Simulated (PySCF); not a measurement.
# C₆H₁₃N: runs on many settings, part 2 of 2

PySCF 2.14.0. Atoms count from 0. The steps go on from the part before.

## 5. Indirect couplings: KT3/def2-SVP

What the job is given:

```
{"job": {"kind": "j", "xc": "KT3", "basis": "def2-SVP"}, "charge": 0, "multiplicity": 1}
C     -0.491142     2.016899    -0.984523
N     -0.187381     0.819444    -1.165092
C     -0.362795    -0.224118    -0.185445
C     -1.324195    -1.232781    -0.833496
C     -0.925827     0.210754     1.172612
C      1.014821    -0.900692    -0.024398
C      2.082844     0.001894     0.582119
H     -0.918223     2.451232    -0.076206
H     -0.318547     2.704982    -1.801960
H     -2.302995    -0.780208    -0.975373
H     -0.941690    -1.536862    -1.803830
H     -1.431002    -2.111089    -0.202492
H     -1.939896     0.590033     1.061791
H     -0.952008    -0.645524     1.841193
H     -0.310843     0.984235     1.625648
H      1.344003    -1.215279    -1.015890
H      0.893573    -1.792136     0.594121
H      1.858924     0.241583     1.618510
H      2.159574     0.927468     0.015845
H      3.047656    -0.499157     0.553830
```

With the program's defaults for keys left out, this is: KT3/def2-SVP indirect spin-spin coupling, non-relativistic, gas phase.

The program printed:

```text
coarse grid: 15640 points
cycle   1  E = -295.5420356699  dE =  3.854e-01  |g| = 6.005e-01  |ddm| = 4.449e+00
cycle   2  E = -295.3653196243  dE =  1.767e-01  |g| = 1.007e+00  |ddm| = 2.162e+00
cycle   3  E = -295.6295471753  dE = -2.642e-01  |g| = 2.855e-01  |ddm| = 1.499e+00
cycle   4  E = -295.6492939586  dE = -1.975e-02  |g| = 3.706e-02  |ddm| = 2.703e-01
cycle   5  E = -295.6495525441  dE = -2.586e-04  |g| = 1.529e-02  |ddm| = 6.053e-02
cycle   6  E = -295.6496060272  dE = -5.348e-05  |g| = 4.678e-03  |ddm| = 2.399e-02
cycle   7  E = -295.6496112077  dE = -5.181e-06  |g| = 6.963e-04  |ddm| = 5.505e-03
final grid: 148080 points
cycle   8  E = -295.6365943747  dE = -1.127e-04  |g| = 4.154e-03  |ddm| = 9.163e-02
cycle   9  E = -295.6365875936  dE =  6.781e-06  |g| = 6.493e-03  |ddm| = 1.466e-02
cycle  10  E = -295.6365977717  dE = -1.018e-05  |g| = 2.067e-03  |ddm| = 1.003e-02
cycle  11  E = -295.6365988206  dE = -1.049e-06  |g| = 2.708e-04  |ddm| = 1.846e-03
cycle  12  E = -295.6365988372  dE = -1.663e-08  |g| = 1.063e-04  |ddm| = 4.256e-04
cycle  13  E = -295.6365988397  dE = -2.528e-09  |g| = 2.759e-05  |ddm| = 1.543e-04
cycle  14  E = -295.6365988399  dE = -1.883e-10  |g| = 5.000e-06  |ddm| = 4.440e-05
converged SCF energy = -295.6365988399

Indirect spin-spin couplings (Hz)
  i      j    bonds     total        FC       PSO       DSO        SD
  0 C    1 N    1    -34.955   -39.871     6.554    -0.069    -1.569
  0 C    2 C    2    -10.414    -9.939    -0.435    -0.040         -
  0 C    3 C    3      8.245     8.205     0.107    -0.067         -
  0 C    4 C    3     10.068    10.151    -0.103     0.020         -
  0 C    5 C    3      7.538     7.513     0.092    -0.067         -
  0 C    6 C    4     -0.259    -0.265     0.019    -0.013         -
  0 C    7 H    1    209.832   209.407    -0.433     0.859         -
  0 C    8 H    1    251.171   250.709    -0.313     0.775         -
  0 C    9 H    4     -0.566    -0.562     0.046    -0.051         -
  0 C   10 H    4     -0.354    -0.296     0.251    -0.308         -
  0 C   11 H    4      2.297     2.416     0.296    -0.415         -
  0 C   13 H    4      2.063     2.252     0.188    -0.377         -
  0 C   14 H    4      0.244     0.260    -0.204     0.187         -
  0 C   15 H    4     -0.427    -0.351     0.242    -0.318         -
  0 C   16 H    4      2.274     2.404     0.295    -0.425         -
  0 C   18 H    5      0.345     0.223    -0.102     0.223         -
  1 N    2 C    1     -6.585    -7.211     1.079    -0.133    -0.320
  1 N    3 C    2     -3.358    -3.469     0.067    -0.023     0.067
  1 N    4 C    2      2.147     1.860     0.271    -0.003     0.018
  1 N    5 C    2     -4.071    -4.179     0.071    -0.029     0.065
  1 N    6 C    3     -1.475    -1.474     0.001    -0.016     0.014
  1 N    7 H    2      6.425     4.971     1.298     0.233    -0.076
  1 N    8 H    2    -11.784   -13.150     1.300     0.184    -0.118
  1 N    9 H    3     -1.033    -0.978    -0.077    -0.054     0.076
  1 N   10 H    3     -1.341    -1.401     0.139    -0.100     0.021
  1 N   11 H    3     -6.553    -6.644    -0.053     0.161    -0.017
  1 N   12 H    3     -0.300    -0.422     0.084     0.015     0.023
  1 N   13 H    3     -1.712    -1.860    -0.003     0.172    -0.021
  1 N   14 H    3     -0.553    -0.692     0.105    -0.002     0.036
  1 N   15 H    3     -1.195    -1.244     0.168    -0.114    -0.005
  1 N   16 H    3     -5.659    -5.763    -0.033     0.155    -0.018
  2 C    3 C    1     75.199    75.456    -0.529     0.272         -
  2 C    4 C    1     66.447    66.907    -0.739     0.278         -
  2 C    5 C    1     75.207    75.481    -0.576     0.302         -
  2 C    6 C    2     -4.275    -4.266    -0.054     0.045         -
  2 C    7 H    3     11.710    11.838    -0.180     0.053         -
  2 C    8 H    3     18.471    18.814     0.146    -0.489         -
  2 C    9 H    2     -7.271    -7.320    -0.009     0.058         -
  2 C   10 H    2     -7.248    -7.320     0.015     0.057         -
  2 C   11 H    2     -4.470    -4.534     0.001     0.063         -
  2 C   12 H    2     -6.727    -6.785    -0.014     0.071         -
  2 C   13 H    2     -4.878    -4.945    -0.028     0.096         -
  2 C   14 H    2     -7.021    -7.102    -0.002     0.083         -
  2 C   15 H    2     -7.620    -7.714    -0.048     0.141         -
  2 C   16 H    2     -4.383    -4.457    -0.062     0.136         -
  2 C   17 H    3      1.227     1.206    -0.073     0.093         -
  2 C   18 H    3      2.917     2.850    -0.096     0.164         -
  2 C   19 H    3     10.832    10.947     0.205    -0.320         -
  3 C    4 C    2      2.120     2.239    -0.141     0.022         -
  3 C    5 C    2     -2.131    -2.040    -0.128     0.037         -
  3 C    6 C    3      5.912     5.942     0.034    -0.064         -
  3 C    7 H    4     -1.753    -1.695     0.146    -0.204         -
  3 C    8 H    4     -2.647    -2.564     0.212    -0.296         -
  3 C    9 H    1    172.857   171.436     0.635     0.785         -
  3 C   10 H    1    173.791   172.455     0.551     0.784         -
  3 C   11 H    1    166.327   164.874     0.672     0.781         -
  3 C   12 H    3      2.263     2.240    -0.068     0.091         -
  3 C   13 H    3      0.758     0.749    -0.032     0.040         -
  3 C   14 H    3      9.306     9.458     0.274    -0.425         -
  3 C   15 H    3      2.337     2.285    -0.067     0.119         -
  3 C   16 H    3      2.539     2.499    -0.066     0.105         -
  3 C   17 H    4     -0.360    -0.289     0.179    -0.250         -
  3 C   18 H    4     -0.457    -0.386     0.184    -0.255         -
  3 C   19 H    4     -0.436    -0.374     0.213    -0.276         -
  4 C    5 C    2      1.507     1.594    -0.119     0.033         -
  4 C    6 C    3      2.910     2.921    -0.031     0.020         -
  4 C    7 H    4     -0.441    -0.621    -0.174     0.354         -
  4 C    8 H    4     -1.240    -1.109     0.214    -0.346         -
  4 C    9 H    3      2.699     2.662    -0.026     0.064         -
  4 C   10 H    3      9.205     9.365     0.274    -0.434         -
  4 C   11 H    3      0.706     0.685    -0.037     0.058         -
  4 C   12 H    1    168.054   166.485     0.746     0.823         -
  4 C   13 H    1    169.256   167.692     0.749     0.815         -
  4 C   14 H    1    167.580   166.018     0.712     0.850         -
  4 C   15 H    3      6.665     6.813     0.276    -0.423         -
  4 C   16 H    3      0.723     0.665    -0.018     0.076         -
  5 C    6 C    1     70.381    70.557    -0.378     0.202         -
  5 C    7 H    4     -1.379    -1.325     0.160    -0.214         -
  5 C    8 H    4     -2.126    -2.038     0.200    -0.288         -
  5 C    9 H    3     10.195    10.334     0.260    -0.400         -
  5 C   10 H    3      2.284     2.231    -0.065     0.118         -
  5 C   11 H    3      2.656     2.608    -0.061     0.110         -
  5 C   12 H    3      7.793     7.930     0.258    -0.394         -
  5 C   13 H    3      1.314     1.261    -0.084     0.138         -
  5 C   14 H    3      0.657     0.657    -0.049     0.050         -
  5 C   15 H    1    170.953   169.549     0.395     1.008         -
  5 C   16 H    1    165.922   164.413     0.507     1.002         -
  5 C   17 H    2     -7.049    -7.043     0.101    -0.107         -
  5 C   18 H    2     -7.504    -7.548     0.118    -0.073         -
  5 C   19 H    2     -5.268    -5.284     0.142    -0.125         -
  6 C    9 H    4      2.673     2.774     0.227    -0.328         -
  6 C   12 H    4      0.400     0.477     0.219    -0.297         -
  6 C   13 H    4     -0.177    -0.181     0.034    -0.030         -
  6 C   14 H    4      0.216     0.091    -0.161     0.285         -
  6 C   15 H    2     -6.718    -6.714     0.119    -0.123         -
  6 C   16 H    2     -6.070    -6.053     0.125    -0.142         -
  6 C   17 H    1    167.028   165.490     0.807     0.731         -
  6 C   18 H    1    170.399   168.944     0.707     0.748         -
  6 C   19 H    1    172.591   171.062     0.859     0.670         -
  7 H    8 H    2     12.678    13.478     2.279    -3.079         -
  7 H   10 H    5     -0.418     0.030     0.881    -1.329         -
  7 H   11 H    5     -0.941    -0.569     0.805    -1.177         -
  7 H   13 H    5     -0.766    -0.438     0.762    -1.090         -
  7 H   15 H    5     -0.428     0.037     0.909    -1.374         -
  7 H   16 H    5     -0.692    -0.298     0.834    -1.228         -
  7 H   18 H    6      0.168     0.108    -0.252     0.312         -
  7 H   19 H    6     -0.290     0.022     0.704    -1.015         -
  8 H   10 H    5     -0.214     0.078     0.522    -0.814         -
  8 H   11 H    5     -0.676    -0.196     1.022    -1.501         -
  8 H   12 H    5     -0.481    -0.094     0.700    -1.088         -
  8 H   13 H    5     -1.000    -0.445     1.120    -1.675         -
  8 H   14 H    5     -0.548    -0.170     0.657    -1.034         -
  8 H   15 H    5     -0.217     0.080     0.519    -0.815         -
  8 H   16 H    5     -0.447     0.046     1.032    -1.526         -
  8 H   17 H    6     -0.309    -0.021     0.570    -0.858         -
  8 H   19 H    6     -0.315    -0.026     0.625    -0.913         -
  9 H   10 H    2    -13.824   -13.390     1.851    -2.285         -
  9 H   11 H    2    -13.048   -12.590     1.895    -2.353         -
  9 H   12 H    4      0.227    -0.263    -1.151     1.640         -
  9 H   13 H    4     -0.394    -0.225     0.375    -0.544         -
  9 H   14 H    4     -0.604    -0.169     0.999    -1.435         -
  9 H   15 H    4     -0.596    -0.166     1.021    -1.451         -
  9 H   16 H    4     -0.493    -0.054     1.018    -1.457         -
  9 H   17 H    5     -0.459    -0.139     0.804    -1.124         -
  9 H   18 H    5     -0.452    -0.127     0.804    -1.129         -
 10 H   11 H    2    -13.485   -13.006     1.890    -2.369         -
 10 H   12 H    4     -0.416     0.050     1.041    -1.507         -
 10 H   13 H    4     -0.409     0.054     1.058    -1.522         -
 10 H   14 H    4      3.049     3.607     1.311    -1.870         -
 10 H   15 H    4      0.346    -0.242    -1.261     1.848         -
 10 H   16 H    4     -0.365    -0.288     0.218    -0.295         -
 10 H   17 H    5     -0.311     0.032     0.864    -1.208         -
 10 H   18 H    5     -0.170     0.031     0.493    -0.693         -
 10 H   19 H    5     -0.211    -0.009     0.574    -0.776         -
 11 H   12 H    4     -0.282    -0.188     0.194    -0.288         -
 11 H   13 H    4      0.400    -0.015    -0.990     1.405         -
 11 H   14 H    4     -0.302     0.164     1.053    -1.518         -
 11 H   15 H    4     -0.378    -0.301     0.220    -0.297         -
 11 H   16 H    4      0.224    -0.296    -1.177     1.697         -
 11 H   17 H    5     -0.156     0.028     0.452    -0.637         -
 11 H   18 H    5     -0.336     0.011     0.860    -1.208         -
 11 H   19 H    5     -0.189     0.034     0.624    -0.847         -
 12 H   13 H    2    -14.370   -13.968     1.819    -2.222         -
 12 H   14 H    2    -13.106   -12.735     1.786    -2.157         -
 12 H   15 H    4      1.389     1.937     1.278    -1.825         -
 12 H   16 H    4     -0.537    -0.128     0.959    -1.369         -
 12 H   17 H    5     -0.368    -0.119     0.641    -0.889         -
 12 H   18 H    5     -0.297     0.002     0.705    -1.004         -
 12 H   19 H    5     -0.650    -0.212     1.063    -1.501         -
 13 H   14 H    2    -14.330   -13.939     1.769    -2.160         -
 13 H   15 H    4     -0.334     0.116     1.016    -1.466         -
 13 H   16 H    4      0.345    -0.174    -1.181     1.700         -
 13 H   17 H    5      0.284     0.035    -0.607     0.856         -
 13 H   18 H    5     -0.249     0.068     0.723    -1.039         -
 13 H   19 H    5     -0.221     0.041     0.616    -0.878         -
 14 H   15 H    4     -0.971    -0.454     1.085    -1.603         -
 14 H   16 H    4     -0.370    -0.182     0.372    -0.560         -
 14 H   17 H    5      0.338    -0.441    -1.904     2.683         -
 14 H   18 H    5      0.274     0.023    -0.670     0.921         -
 14 H   19 H    5     -0.354    -0.087     0.640    -0.907         -
 15 H   16 H    2    -14.252   -13.919     1.526    -1.858         -
 15 H   17 H    3     11.326    12.209     1.789    -2.672         -
 15 H   18 H    3      1.679     1.760     0.257    -0.338         -
 15 H   19 H    3      3.545     3.558     0.097    -0.111         -
 16 H   17 H    3      3.342     3.371     0.131    -0.160         -
 16 H   18 H    3     11.261    12.140     1.787    -2.667         -
 16 H   19 H    3      1.548     1.698     0.342    -0.492         -
 17 H   18 H    2    -12.909   -12.442     1.863    -2.331         -
 17 H   19 H    2    -13.910   -13.408     2.004    -2.506         -
 18 H   19 H    2    -14.158   -13.647     1.965    -2.476         -
```

It took 19 s on 1 thread of AMD EPYC 9R45, shared host; peak memory 0.58 GiB.

The basis is not made for couplings: without tight functions at the nuclei these values are rough.

A choice of the couplings up to four bonds, sorted by the number of bonds, with means over like pairs; isotopes 13C, 1H, 15N:

```
   pair  bonds  J (Hz)  Fermi contact (Hz)  dihedral (°)
  C0–H8      1   251.2               250.7             –
  C0–H7      1   209.8               209.4             –
 C6–H17      1   170.0               168.5             –
  C3–H9      1   169.6               168.2             –
 C5–H15      1   168.4               167.0             –
  C2–C5      1    75.2                75.5             –
  C2–C3      1    70.8                71.2             –
  C5–C6      1    70.4                70.6             –
  C0–N1      1   -35.0               -39.9             –
H15–H16      2   -14.3               -13.9             –
 H9–H10      2   -13.7               -13.3             –
H17–H18      2   -13.7               -13.2             –
  H7–H8      2    12.7                13.5             –
  N1–H8      2   -11.8               -13.2             –
  C0–C2      2   -10.4                -9.9             –
 C5–H17      2    -6.6                -6.6             –
  N1–H7      2     6.4                 5.0             –
 C6–H15      2    -6.4                -6.4             –
  C2–H8      3    18.5                18.8          -179
  C2–H7      3    11.7                11.8             1
  C0–C3      3     9.2                 9.2             –
  C0–C5      3     7.5                 7.5          -126
H15–H17      3     5.5                 5.8             –
 C2–H17      3     5.0                 5.0             –
  C3–C6      3     4.4                 4.4             –
 C3–H12      3     4.2                 4.2             –
  C5–H9      3     4.1                 4.2             –
  C5–H8      4    -2.1                -2.0             –
  C3–H8      4    -1.9                -1.8             –
  C5–H7      4    -1.4                -1.3             –
  C3–H7      4    -1.1                -1.2             –
```

The spin-dipole term was solved for some atoms only; pairs without it lack that part.

Quadrupole couplings from the field gradients of the same density:

```
atom  isotope  eQq/h (MHz)     η
  N1      14N       -5.044  0.38
```

Joined with the shifts from before (BP86/6-31G*, unscaled), the couplings predict the line list below for 500 MHz.

¹H NMR δ 7.64 (d, J = 12.7 Hz, 1H), 7.30 (d, J = 12.7 Hz, 1H), 1.97 (q, J = 5.5 Hz, 2H), 1.23 (s, 6H), 0.75 (t, J = 5.5 Hz, 3H). The letters are first-order; like nuclei with unlike couplings give more lines.

## 6. TDDFT and polarisability: PBE00/def2-SVPD

Same as in step 5 but for these lines:

```diff
@@ -1,2 +1,2 @@
-{"job": {"kind": "j", "xc": "KT3", "basis": "def2-SVP"}, "charge": 0, "multiplicity": 1}
+{"job": {"kind": "uv", "xc": "PBE00", "basis": "def2-SVPD", "nstates": 6, "ntriplets": 2, "tda": true, "scf": {"aux": "def2-universal-jfit", "max_cycle": 69}, "grid": 0}, "charge": 0, "multiplicity": 1}
 C     -0.491142     2.016899    -0.984523
```

With the program's defaults for keys left out, this is: PBE00/def2-SVPD.

The program printed:

```text
KeyError: "LibXCFunctional: name 'PBE00' not found."
```

Run time: 0.04 s. Hardware: 1 thread of AMD EPYC 9R45, shared host.

Diagnosis: No functional is called PBE00: the name is misspelt. Cure: type the name correctly.

## 7. Side by side: NMR shifts

Shifts (ppm) of some atoms, chosen among heavy atoms and hydrogens apart, means over like atoms, with basis size and wall time:

```
        run     C0    C2    C5    C3    H7    H8     N1  functions   time
BP86/6-31G*  134.3  62.2  38.8  26.8  7.64  7.30  361.1        124   19 s
 PBE0/3-21G  129.9  58.3  35.0  25.6  8.41  8.16  358.4         89  7.3 s
```

## 8. Outcome

This closing draws on all 2 parts.

| quantity | value |
| --- | --- |
| ¹³C shifts against TMS (BP86/6-31G*, means over atoms taken as alike) | 134.3, 62.2, 38.8, 26.8, 10.4 ppm |
| ¹H shifts against TMS (BP86/6-31G*, means over atoms taken as alike) | 7.64, 7.30, 1.97, 1.23, 0.75 ppm |
| ¹⁵N shifts against NH3 (BP86/6-31G*) | 361.1 ppm |
| surface potential, least and greatest | -1.49 V and 0.62 V |
| largest coupling of the table (KT3/def2-SVP) | ¹J(C,H) C0–H8, 251.2 Hz |
| range of the shift of C0 | 129.9 to 134.3 ppm |
| property runs in this session | 5, of which 2 failed and 0 gave unsound results |

Single values in the summary come from the first run of each kind that ended normally (BP86/6-31G*; KT3/def2-SVP), which need not be the best level. At BP86/6-31G*: Shielding is most anisotropic at N1 (span 669 ppm, paramagnetic term -423 ppm). By nearest atom (BP86/6-31G*), the HOMO sits on N1 64 %; H7 9 % and the LUMO on N1 38 %; C0 36 %. In the run at KT3/def2-SVP, the largest coupling of the table is C0–H8, 251.2 Hz, of which the Fermi-contact term gives 250.7 Hz. Couplings across rotatable bonds belong to this one conformer; where others are populated, the observed values are averages. In ppm, C0 moves most: its shift spreads over 4.3 ppm, from 129.9 (PBE0/3-21G) to 134.3 (BP86/6-31G*). Couplings from bases without tight functions are rough.
